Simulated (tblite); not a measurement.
# C6H10OSSi: the cost of one run

The runs use tblite 0.8.0 and PySCF 2.14.0, with density-fitted response routines of our own; the level of theory stands in each step. All values are computed, except where a source is named. Atoms are numbered from 0 throughout.

## Step 1: Starting geometry

19 atoms, charge 0, multiplicity 1; geometry from: force field or distance geometry start.

Bonds of the start (Å): C0–C1 1.49, C1–S2 1.46, C1–C3 1.46, C3–O4 1.39, O4–C5 1.35, C5–C6 1.31, C6–Si7 1.87, Si7–C8 1.84, Si7–C3 1.91, C0–H9 1.11, C0–H10 1.11, C0–H11 1.11, C3–H12 1.10, C5–H13 1.11, C6–H14 1.08, Si7–H15 1.43, C8–H16 1.12, C8–H17 1.12, C8–H18 1.12.

## Step 2: Relaxing the molecule with GFN2-xTB

The job: settings as JSON, then the geometry in Å.

```
{"job": {"kind": "relax", "xc": "GFN2-xTB", "basis": "xTB"}, "charge": 0, "multiplicity": 1}
C      2.374200     0.102800     0.092300
C      1.550800    -0.968600    -0.525000
S      2.259300    -2.163200    -0.964800
C      0.104700    -0.921800    -0.701600
O     -0.222500     0.168300    -1.503300
C     -0.149400     1.403300    -0.969000
C     -0.414900     1.504400     0.313800
Si    -0.803400    -0.249200     0.834500
C     -2.615200    -0.499700     0.645200
H      3.434200    -0.203800     0.005500
H      2.153300     0.246700     1.169900
H      2.244500     1.027700    -0.502200
H     -0.358500    -1.867700    -1.015000
H      0.135100     2.304000    -1.552700
H     -0.417600     2.386900     0.939800
H     -0.217600    -0.628000     2.087400
H     -3.247200     0.085700     1.362200
H     -2.916800    -0.132600    -0.366600
H     -2.902800    -1.585900     0.642000
```

Command:

```
$ OMP_NUM_THREADS=1 python probes_run.py task.json out
```

The driver reads the jobs from task.json and runs them one after another.

**Question.** How long does this first job take on 1 thread of AMD EPYC, shared host, and how much memory does it need?

About 4.3 s, with a peak of 0.18 GiB.
